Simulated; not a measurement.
What does this script print? It uses the DFT code, driven from Python.

`torsion_cl2geh2s.py`
```python
"""Rigid torsion scan of Cl2GeH2S."""

import dft as az
from ase import Atoms

atoms = Atoms(["S", "Ge", "Cl", "Cl", "H", "H"], positions=[
    [0.1036, 1.3035, -1.191],
    [0.2256, -0.3033, 0.2738],
    [2.1462, -1.224, 0.0836],
    [-1.234, -1.7657, -0.1116],
    [-1.2537, 1.6411, -0.8056],
    [0.0543, 0.2845, 1.7045],
])

# relax first, so that the scan starts from a minimum
first = (
    az.Crystal.molecule_from_ase(atoms).calculation()
    .basis(gaussian="def2-SVP")
    .functional("r2scan")
    .relax(force_tolerance=0.02, max_steps=80)
)
atoms.positions = first.run().report["positions_ang"]

start = atoms.get_dihedral(2, 1, 0, 4)
energies = {}
for turn in range(0, 360, 40):
    turned = atoms.copy()
    turned.set_dihedral(2, 1, 0, 4, start + turn, indices=[0, 4])
    calc = (
        az.Crystal.molecule_from_ase(turned).calculation()
        .basis(gaussian="def2-SVP")
        .functional("r2scan")
    )
    energies[round((start + turn) % 360)] = calc.run().report["free_energy_ev"]
floor = min(energies.values())
print("dihedral Cl2-Ge1-S0-H4 (deg)   E - E(min) (kcal/mol)")
for angle, e in sorted(energies.items()):
    print(f"{angle:8d} {23.060548 * (e - floor):14.3f}  " + "#" * int(30 * (e - floor) / max(max(energies.values()) - floor, 1e-9)))
```

```console
$ python torsion_cl2geh2s.py
dihedral Cl2-Ge1-S0-H4 (deg)   E - E(min) (kcal/mol)
      18          0.025
      58          0.000
      98          0.486  ##########
     138          0.416  #########
     178          0.058  #
     218          0.790  #################
     258          1.368  ##############################
     298          0.930  ####################
     338          0.492  ##########
```

The scan is rigid and the energies are electronic, in a modest basis. With rigid groups the curve can differ much from the relaxed path, the start wasn't checked as a minimum of this torsion, and equivalent turns needn't return to the same energy. Hardware and time: 99 s on 1 thread of Arm Neoverse V1, on a shared host, peak memory 0.23 GiB.
